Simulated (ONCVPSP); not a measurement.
# How the dvloc0 shapes an ONCV potential for Cr

Aim: generate and test one potential in full, then change the dvloc0 and see what happens to hardness, ghosts and transferability.

Program: ONCVPSP 4.0.1. Reference atom: PBE, scalar-relativistic, spherical and spin-unpolarised. All values are calculated.

3 further runs of the same task are left out: 2 that didn't finish, 1 set aside as unsound or not needed.

### Step 1. The atom and the settings

The settings as typed:

- element: chromium (Cr, Z = 24)
- type: optimised norm-conserving Vanderbilt (ONCV)
- frozen core: [Ar]
- valence charge: 6
- reference configuration: 3d5 4s1
- partial waves: 4s: rc 2.95 bohr, ncon 3, nbas 7, qcut 2.3 1/bohr, 2 projectors, debl 0.4 Ha; p scattering state at 0.06 Ha: rc 3.15 bohr, ncon 3, nbas 7, qcut 2.7 1/bohr, 2 projectors, debl 2.6 Ha; 3d: rc 1.65 bohr, ncon 4, nbas 9, qcut 9.2 1/bohr, 2 projectors, debl 2.8 Ha
- local potential: polynomial inside 1.60 bohr (lpopt 3, dvloc0 -0.5 Ha)
- core correction: not asked for

The nodes and maxima of the atom's own shells, from an earlier all-electron run, set the scale for the radii.

All-electron outer shells of the reference configuration (PBE, scalar-relativistic, ld1.x):

```csv
shell,level (eV),outermost node (bohr),outermost maximum (bohr)
3p,-45.44,0.33,0.80
4s,-4.01,1.12,2.74
3d,-2.91,–,0.84
4p,-0.99,1.25,3.94
```

### Step 2. The first potential

Cr.dat reads:

```
# ATOM AND REFERENCE CONFIGURATION
# atsym  z   nc   nv     iexc    psfile
  Cr 24.00    5    2        4      upf
#
#   n    l    f
    1    0    2.00
    2    0    2.00
    2    1    6.00
    3    0    2.00
    3    1    6.00
    3    2    5.00
    4    0    1.00
#
# PSEUDOPOTENTIAL AND OPTIMIZATION
# lmax
    2
#
#   l,   rc,      ep,       ncon, nbas, qcut
    0    2.95    0.00    3    7    2.30
    1    3.15    0.06    3    7    2.70
    2    1.65    0.00    4    9    9.20
#
# LOCAL POTENTIAL
# lloc, lpopt,  rc(5),   dvloc0
    4    3    1.60   -0.50
#
# VANDERBILT-KLEINMAN-BYLANDER PROJECTORs
# l, nproj, debl
    0    2    0.40
    1    2    2.60
    2    2    2.80
#
# MODEL CORE CHARGE
# icmod, fcfact, rcfact
    0    0.00    0.00
#
# LOG DERIVATIVE ANALYSIS
# epsh1, epsh2, depsh
   -2.00    5.00    0.02
#
# OUTPUT GRID
# rlmax, drl
    6.00    0.01
#
# TEST CONFIGURATIONS
# ncnf
    4
# nvcnf
#   n    l    f
    2
    3    2    5.00
    4    0    0.00
#
    2
    3    2    4.00
    4    0    0.00
#
    2
    3    2    3.00
    4    0    0.00
#
    2
    3    2    2.00
    4    0    0.00
#
```

Command:

```console
$ oncvpsp.x < Cr.dat > Cr.out
```

Output in Cr.out (without the consistency checks and plot data):

```text
ONCVPSP  (Optimized Norm-Conservinng Vanderbilt PSeudopotential)
scalar-relativistic version 4.0.1

#   n    l    f        energy (Ha)
    1    0    2.00    -2.1612152E+02
    2    0    2.00    -2.4517176E+01
    2    1    6.00    -2.0605301E+01
    3    0    2.00    -2.7191384E+00
    3    1    6.00    -1.6700090E+00
    3    2    5.00    -1.0706025E-01
    4    0    1.00    -1.4726729E-01

Reference configufation results
  iterations    45
  all-electron total energy (Ha)   -1.05052795D+03

Begin loop to  construct optimized pseudo wave functions
and semi-local pseudopoentials for all angular momenta

   Wellstate for l =  0  n =  5
     eigenvalue =   0.2527
     asymptotic potential =   0.7527
     half-point radius =  7.2243

Calculating optimized projector #   1

 for l=   0

    Fraction of norm inside rc  0.414951
    Optimizing pswf for qcut=   2.30 a_B^-1,  ecut=   2.64 Ha
    Residual kinetic energy error=  3.97D-04 Ha

    Energy error per electron        Cutoff
         Ha          eV             Ha
         0.01000     0.27211        0.97
         0.00100     0.02721        2.28
         0.00010     0.00272        8.53
         0.00001     0.00027       19.90

Calculating optimized projector #   2

 for l=   0

    Fraction of norm inside rc  0.223781
    Optimizing pswf for qcut=   2.30 a_B^-1,  ecut=   2.64 Ha
    Residual kinetic energy error=  9.15D-04 Ha

    Energy error per electron        Cutoff
         Ha          eV             Ha
         0.01000     0.27211        1.55
         0.00100     0.02721        2.61
         0.00010     0.00272        5.71
         0.00001     0.00027       15.81

WARNING wellstate: moderately localized bound state found for n= 4 l=  1
WARNING scattering state with energy  0.05000000
WARNING will be used for the first projector

   Wellstate for l =  1  n =  4
     eigenvalue =   0.0500
     asymptotic potential =   0.5500
     half-point radius =  5.1121

   Wellstate for l =  1  n =  7
     eigenvalue =   2.6500
     asymptotic potential =   3.1500
     half-point radius =  5.3321

Calculating optimized projector #   1

 for l=   1

    Fraction of norm inside rc  0.455959
    Optimizing pswf for qcut=   2.69 a_B^-1,  ecut=   3.63 Ha
    Residual kinetic energy error=  3.60D-05 Ha

    Energy error per electron        Cutoff
         Ha          eV             Ha
         0.01000     0.27211        0.76
         0.00100     0.02721        1.46
         0.00010     0.00272        2.86
         0.00001     0.00027       12.62

Calculating optimized projector #   2

 for l=   1

    Fraction of norm inside rc  0.224658
    Optimizing pswf for qcut=   2.69 a_B^-1,  ecut=   3.63 Ha
    Residual kinetic energy error=  4.23D-02 Ha

    Energy error per electron        Cutoff
         Ha          eV             Ha
         0.01000     0.27211        7.02
         0.00100     0.02721       20.73
         0.00010     0.00272       32.99
         0.00001     0.00027       69.54

   Wellstate for l =  2  n =  5
     eigenvalue =   2.6929
     asymptotic potential =   3.1929
     half-point radius =  3.1421

Calculating optimized projector #   1

 for l=   2

    Fraction of norm inside rc  0.674274
    Optimizing pswf for qcut=   9.19 a_B^-1,  ecut=  42.25 Ha
    Residual kinetic energy error=  1.15D-05 Ha

    Energy error per electron        Cutoff
         Ha          eV             Ha
         0.01000     0.27211       27.69
         0.00100     0.02721       33.26
         0.00010     0.00272       37.60
         0.00001     0.00027       47.94

Calculating optimized projector #   2

 for l=   2

    Fraction of norm inside rc  0.161687
    Optimizing pswf for qcut=   9.19 a_B^-1,  ecut=  42.25 Ha
    Residual kinetic energy error=  8.95D-05 Ha

    Energy error per electron        Cutoff
         Ha          eV             Ha
         0.01000     0.27211       30.97
         0.00100     0.02721       36.81
         0.00010     0.00272       42.94
         0.00001     0.00027      122.29

Construct Vanderbilt / Kleinmman-Bylander projectors

B matrix Hermiticity error, ll=   0
   1   2    9.6497E-06

  Orthonormal projector coefficients  3.3317E+00  4.4560E-01

B matrix Hermiticity error, ll=   1
   1   2    3.9548E-05

  Orthonormal projector coefficients  3.0745E+00  4.8154E-01

B matrix Hermiticity error, ll=   2
   1   2   -1.7872E-04

  Orthonormal projector coefficients -8.4170E+00 -2.2757E+00

Pseudoatom total energy   -9.516002

Diagnostic tests using Vanderbilt-Kleinman-Bylander pseudopotentials
  1 or more projectors used as specified by nproj input data

   l    rcore       rmatch      e in        delta e   norm test  slope test

   0   2.9549799   3.0446995  -0.1472673   0.0000197   1.0000437   1.0007036
   0   2.9549799   3.0446995   0.2527327   0.0000244   1.0000948   1.0000948

   1   3.1559660   3.2517880   0.0500000   0.0000201   1.0000377   1.0000377
   1   3.1559660   3.2517880   2.6500000   0.0002999   1.0001458   1.0001458

   2   1.6540567   1.7042775  -0.1070602  -0.0000008   1.0000551   1.0000562
   2   1.6540567   1.7042775   2.6929398   0.0000541   1.0001103   1.0001103

 Testing for bound ghosts
   n   l    E NL Schr. Eq   E Basis Diag.   E Cutoff

   1   0       -0.147248       -0.145593     21.40

   2   1       -0.036362       -0.026577     22.18

   3   2       -0.107061       -0.100544    161.93

 Testing for highly-localized positive-energy ghosts
       l    <radius>/rc     E Basis Diag.   E Cutoff

       0        0.283863        0.881326     21.40  WARNING - GHOST(+)

       1        0.882215        3.551653     22.18  WARNING - GHOST(+)

Test configuration 0

   n   l     f        eae           eps        diff
   1   0  2.0000 -216.12151506
   2   0  2.0000  -24.51717551
   2   1  6.0000  -20.60530078
   3   0  2.0000   -2.71913842
   3   1  6.0000   -1.67000899
   3   2  5.0000   -0.10706025   -0.10706109   -8.41D-07
   4   0  1.0000   -0.14726729   -0.14724758    1.97D-05

    Total energies and differences
      AE_ref= -1.05052795D+03  AE_tst= -1.05052795D+03  dif=  0.00D+00
      PS_ref= -9.51600232D+00  PS_tst= -9.51600232D+00  dif=  3.55D-15
      PSP excitation error= -3.55D-15

Test configuration 1

   n   l     f        eae           eps        diff
   1   0  2.0000 -216.38041077
   2   0  2.0000  -24.76630002
   2   1  6.0000  -20.85527375
   3   0  2.0000   -2.97610283
   3   1  6.0000   -1.92842173
   3   2  5.0000   -0.36288425   -0.36094798    1.94D-03

    Total energies and differences
      AE_ref= -1.05052795D+03  AE_tst= -1.05027432D+03  dif=  2.54D-01
      PS_ref= -9.51600232D+00  PS_tst= -9.26319367D+00  dif=  2.53D-01
      PSP excitation error=  8.23D-04

Test configuration 2

   n   l     f        eae           eps        diff
   1   0  2.0000 -216.90515256
   2   0  2.0000  -25.30647823
   2   1  6.0000  -21.39391800
   3   0  2.0000   -3.49658088
   3   1  6.0000   -2.44236908
   3   2  4.0000   -0.83993251   -0.84053936   -6.07D-04

    Total energies and differences
      AE_ref= -1.05052795D+03  AE_tst= -1.04968441D+03  dif=  8.44D-01
      PS_ref= -9.51600232D+00  PS_tst= -8.67468112D+00  dif=  8.41D-01
      PSP excitation error=  2.22D-03

Test configuration 3

psatom: WARNING lschvkbb convergence error n,l,iter=   3   2   3
ea(ii),et,emin,emax -1.070611E-01 -1.177672E-01 -1.177672E-01 -1.177672E-01
run_config: WARNING for fully non-local PS atom, stg. 1
 WARNING no output for configuration 4

Test configuration 4

psatom: WARNING lschvkbb convergence error n,l,iter=   3   2   3
ea(ii),et,emin,emax -1.070611E-01 -1.177672E-01 -1.177672E-01 -1.177672E-01
run_config: WARNING for fully non-local PS atom, stg. 1
 WARNING no output for configuration 5
```

It took 4.5 s on 1 thread, shared host.

The projector energies used in the p channel were 0.050, 2.650 Ha; the program set a typed value aside.

Partial waves on a coarse radial grid (AE all-electron, PS pseudo):

```csv
r (bohr),4s AE,4s PS
0.158,0.1303,0.0251
0.315,0.0492,0.0507
0.473,-0.1511,0.0781
0.630,-0.2429,0.1078
0.788,-0.2208,0.1413
0.945,-0.1310,0.1786
1.102,-0.0139,0.2197
1.260,0.1069,0.2639
1.418,0.2177,0.3094
1.575,0.3127,0.3545
1.732,0.3912,0.3982
1.890,0.4540,0.4400
2.047,0.5018,0.4787
2.205,0.5370,0.5139
2.362,0.5609,0.5436
2.520,0.5755,0.5659
2.678,0.5821,0.5788
2.835,0.5820,0.5817
2.992,0.5766,0.5765
3.150,0.5665,0.5665
3.308,0.5529,0.5529
3.465,0.5366,0.5366
3.622,0.5182,0.5182
3.780,0.4981,0.4981
3.938,0.4769,0.4769
4.095,0.4552,0.4552
```

### Step 3. Transferability, from the output's test configurations

2 tests gave no usable energy difference (3d3 4s0; 3d2 4s0).

The tests as a table, with energies relative to 3d5 4s1.

```csv
valence configuration,charge,ΔE all-electron (eV),error AE − PS (meV)
3d5 4s0,+1,6.902,+22
3d4 4s0,+2,22.954,+60
```

### Step 4. Does it scatter like the atom?

Taken from the files of the generation run. The phase is arctan(r·R′/R) of the radial function R, unwrapped, with energies in Ha. A pole is an energy at which the radial function vanishes at the test radius. The pseudo phase is shifted by a multiple of π to meet the all-electron one at the reference energy. Levels narrower than the energy grid can be missing from the poles. n/a: a narrow level or a reset projector energy made the automatic matching unsafe. The last column is the largest difference on the grid between −0.5 and +0.5 Ha.

| channel | radius (bohr) | reference (Ha) | poles AE | poles PS | window around the reference with phases within 0.05 rad (Ha) | largest difference near zero (rad) |
| --- | --- | --- | --- | --- | --- | --- |
| s | 2.99 | -0.15 | 0.53, 3.58 | 0.53, 3.59 | n/a | n/a |
| p | 3.19 | 0.05 | 0.74, 3.36 | 0.71, 3.17, 4.08 | n/a | n/a |
| d | 1.67 | -0.11 | 0.49 | 0.49 | the whole range | 0.000 |

Phases (rad) along the scan:

```csv
E (Ha),p AE,p PS,d AE,d PS
-1.98,1.373,-1.767,1.136,1.136
-1.62,-1.774,-1.795,1.058,1.059
-1.26,-1.833,-1.837,0.925,0.926
-0.90,-1.908,-1.912,0.650,0.651
-0.54,-2.082,-2.087,-0.044,-0.044
-0.18,-2.844,-2.850,-0.966,-0.966
0.18,-4.299,-4.300,-1.390,-1.390
0.54,-4.627,-4.633,-1.593,-1.593
0.90,-4.772,-4.786,-1.733,-1.733
1.26,-4.930,-4.970,-1.867,-1.866
1.62,-5.477,-5.744,-2.037,-2.036
1.98,-7.332,-7.399,-2.312,-2.311
2.34,-7.661,-7.666,-2.824,-2.824
2.70,-7.762,-7.762,-3.527,-3.527
3.06,-7.818,-7.829,-4.004,-4.004
3.42,-7.861,-8.241,-4.249,-4.248
3.78,-7.903,-10.953,-4.387,-4.385
4.14,-7.957,-11.002,-4.475,-4.472
4.50,-8.060,-11.038,-4.536,-4.533
4.86,-8.486,-11.080,-4.582,-4.578
```

### Step 5. Plane-wave cutoff and ghosts

From the same output: the cutoffs (Ha) at which the residual kinetic energy of the hardest occupied pseudo-wave falls to 1 and 0.1 mHa per electron are 33 Ha and 38 Ha.

The program's own ghost test: no bound ghost flagged; GHOST(+) flagged for s at 24.0 eV, p at 96.6 eV.

Cutoff (Ha) at which the first wave of each channel reaches a given error (Ha per electron):

```csv
error,s,p,d
1.0e-02,1.0,0.8,27.7
3.2e-03,1.7,1.0,30.6
1.0e-03,2.3,1.5,33.3
3.2e-04,2.9,2.3,35.6
1.0e-04,8.5,2.9,37.6
3.2e-05,14.8,4.2,39.8
1.0e-05,19.9,12.6,47.9
```

### Step 6. Now with dvloc0 (Ha) = 2.5

Cr.dat: that of step 2 with these lines changed.

```diff
@@ -24,3 +24,3 @@
 # lloc, lpopt,  rc(5),   dvloc0
-    4    3    1.60   -0.50
+    4    3    1.60    2.50
 #
```

Command:

```console
$ oncvpsp.x < Cr.dat > Cr.out
```

Output in Cr.out (without the consistency checks and plot data):

```text
ONCVPSP  (Optimized Norm-Conservinng Vanderbilt PSeudopotential)
scalar-relativistic version 4.0.1

[... all-electron levels as in step 2 ...]

Begin loop to  construct optimized pseudo wave functions
and semi-local pseudopoentials for all angular momenta

   Wellstate for l =  0  n =  5
     eigenvalue =   0.2527
     asymptotic potential =   0.7527
     half-point radius =  7.2243

Calculating optimized projector #   1

 for l=   0

    Fraction of norm inside rc  0.414951
    Optimizing pswf for qcut=   2.30 a_B^-1,  ecut=   2.64 Ha
    Residual kinetic energy error=  3.97D-04 Ha

    Energy error per electron        Cutoff
         Ha          eV             Ha
         0.01000     0.27211        0.97
         0.00100     0.02721        2.28
         0.00010     0.00272        8.53
         0.00001     0.00027       19.90

Calculating optimized projector #   2

 for l=   0

    Fraction of norm inside rc  0.223781
    Optimizing pswf for qcut=   2.30 a_B^-1,  ecut=   2.64 Ha
    Residual kinetic energy error=  9.15D-04 Ha

    Energy error per electron        Cutoff
         Ha          eV             Ha
         0.01000     0.27211        1.55
         0.00100     0.02721        2.61
         0.00010     0.00272        5.71
         0.00001     0.00027       15.81

WARNING wellstate: moderately localized bound state found for n= 4 l=  1
WARNING scattering state with energy  0.05000000
WARNING will be used for the first projector

   Wellstate for l =  1  n =  4
     eigenvalue =   0.0500
     asymptotic potential =   0.5500
     half-point radius =  5.1121

   Wellstate for l =  1  n =  7
     eigenvalue =   2.6500
     asymptotic potential =   3.1500
     half-point radius =  5.3321

Calculating optimized projector #   1

 for l=   1

    Fraction of norm inside rc  0.455959
    Optimizing pswf for qcut=   2.69 a_B^-1,  ecut=   3.63 Ha
    Residual kinetic energy error=  3.60D-05 Ha

    Energy error per electron        Cutoff
         Ha          eV             Ha
         0.01000     0.27211        0.76
         0.00100     0.02721        1.46
         0.00010     0.00272        2.86
         0.00001     0.00027       12.62

Calculating optimized projector #   2

 for l=   1

    Fraction of norm inside rc  0.224658
    Optimizing pswf for qcut=   2.69 a_B^-1,  ecut=   3.63 Ha
    Residual kinetic energy error=  4.23D-02 Ha

    Energy error per electron        Cutoff
         Ha          eV             Ha
         0.01000     0.27211        7.02
         0.00100     0.02721       20.73
         0.00010     0.00272       32.99
         0.00001     0.00027       69.54

   Wellstate for l =  2  n =  5
     eigenvalue =   2.6929
     asymptotic potential =   3.1929
     half-point radius =  3.1421

Calculating optimized projector #   1

 for l=   2

    Fraction of norm inside rc  0.674274
    Optimizing pswf for qcut=   9.19 a_B^-1,  ecut=  42.25 Ha
    Residual kinetic energy error=  1.15D-05 Ha

    Energy error per electron        Cutoff
         Ha          eV             Ha
         0.01000     0.27211       27.69
         0.00100     0.02721       33.26
         0.00010     0.00272       37.60
         0.00001     0.00027       47.94

Calculating optimized projector #   2

 for l=   2

    Fraction of norm inside rc  0.161687
    Optimizing pswf for qcut=   9.19 a_B^-1,  ecut=  42.25 Ha
    Residual kinetic energy error=  8.95D-05 Ha

    Energy error per electron        Cutoff
         Ha          eV             Ha
         0.01000     0.27211       30.97
         0.00100     0.02721       36.81
         0.00010     0.00272       42.94
         0.00001     0.00027      122.29

Construct Vanderbilt / Kleinmman-Bylander projectors

B matrix Hermiticity error, ll=   0
   1   2    9.6497E-06

  Orthonormal projector coefficients  2.1609E+00  4.5468E-01

B matrix Hermiticity error, ll=   1
   1   2    3.9548E-05

  Orthonormal projector coefficients  2.0134E+00  4.6500E-01

B matrix Hermiticity error, ll=   2
   1   2   -1.7872E-04

  Orthonormal projector coefficients -1.0712E+01 -3.3033E+00

Pseudoatom total energy   -9.516006

Diagnostic tests using Vanderbilt-Kleinman-Bylander pseudopotentials
  1 or more projectors used as specified by nproj input data

   l    rcore       rmatch      e in        delta e   norm test  slope test

   0   2.9549799   3.0446995  -0.1472673   0.0000197   1.0000446   1.0007046
   0   2.9549799   3.0446995   0.2527327   0.0000245   1.0000893   1.0000893

   1   3.1559660   3.2517880   0.0500000   0.0000201   1.0000407   1.0000407
   1   3.1559660   3.2517880   2.6500000   0.0002999   1.0001596   1.0001596

   2   1.6540567   1.7042775  -0.1070602  -0.0000004   1.0000611   1.0000640
   2   1.6540567   1.7042775   2.6929398   0.0000542   1.0000990   1.0000990

 Testing for bound ghosts
   n   l    E NL Schr. Eq   E Basis Diag.   E Cutoff

   1   0       -0.147248       -0.145586     21.40

   2   1       -0.036361       -0.026574     22.18

   3   2       -0.107061       -0.100537    161.93

 Testing for highly-localized positive-energy ghosts
       l    <radius>/rc     E Basis Diag.   E Cutoff

       0        0.830875        2.161116     21.40  WARNING - GHOST(+)

Test configuration 0

   n   l     f        eae           eps        diff
   1   0  2.0000 -216.12151506
   2   0  2.0000  -24.51717551
   2   1  6.0000  -20.60530078
   3   0  2.0000   -2.71913842
   3   1  6.0000   -1.67000899
   3   2  5.0000   -0.10706025   -0.10706062   -3.68D-07
   4   0  1.0000   -0.14726729   -0.14724757    1.97D-05

    Total energies and differences
      AE_ref= -1.05052795D+03  AE_tst= -1.05052795D+03  dif=  0.00D+00
      PS_ref= -9.51600606D+00  PS_tst= -9.51600606D+00  dif=  2.27D-12
      PSP excitation error= -2.27D-12

Test configuration 1

   n   l     f        eae           eps        diff
   1   0  2.0000 -216.38041077
   2   0  2.0000  -24.76630002
   2   1  6.0000  -20.85527375
   3   0  2.0000   -2.97610283
   3   1  6.0000   -1.92842173
   3   2  5.0000   -0.36288425   -0.36095106    1.93D-03

    Total energies and differences
      AE_ref= -1.05052795D+03  AE_tst= -1.05027432D+03  dif=  2.54D-01
      PS_ref= -9.51600606D+00  PS_tst= -9.26319681D+00  dif=  2.53D-01
      PSP excitation error=  8.22D-04

Test configuration 2

   n   l     f        eae           eps        diff
   1   0  2.0000 -216.90515256
   2   0  2.0000  -25.30647823
   2   1  6.0000  -21.39391800
   3   0  2.0000   -3.49658088
   3   1  6.0000   -2.44236908
   3   2  4.0000   -0.83993251   -0.84055541   -6.23D-04

    Total energies and differences
      AE_ref= -1.05052795D+03  AE_tst= -1.04968441D+03  dif=  8.44D-01
      PS_ref= -9.51600606D+00  PS_tst= -8.67467278D+00  dif=  8.41D-01
      PSP excitation error=  2.21D-03

Test configuration 3

psatom: WARNING lschvkbb convergence error n,l,iter=   3   2   3
ea(ii),et,emin,emax -1.070606E-01 -1.177667E-01 -1.177667E-01 -1.177667E-01
run_config: WARNING for fully non-local PS atom, stg. 1
 WARNING no output for configuration 4

Test configuration 4

psatom: WARNING lschvkbb convergence error n,l,iter=   3   2   3
ea(ii),et,emin,emax -1.070606E-01 -1.177667E-01 -1.177667E-01 -1.177667E-01
run_config: WARNING for fully non-local PS atom, stg. 1
 WARNING no output for configuration 5
```

Wall time 4.2 s (1 thread, shared host).

The projector energies used in the p channel were 0.050, 2.650 Ha; the program set a typed value aside.

2 tests gave no usable energy difference (3d3 4s0; 3d2 4s0).

Excitation and ionisation energies from 3d5 4s1, with the error of the potential.

| valence configuration | charge | ΔE all-electron (eV) | error AE − PS (meV) |
| --- | --- | --- | --- |
| 3d5 4s0 | +1 | 6.902 | +22 |
| 3d4 4s0 | +2 | 22.954 | +60 |

With this change the loose cutoff stays at 33 Ha, the largest error in the tests that it solved is +60 meV (3d4 4s0) and there is no bound ghost.

(Continued in part 2 of 2.)
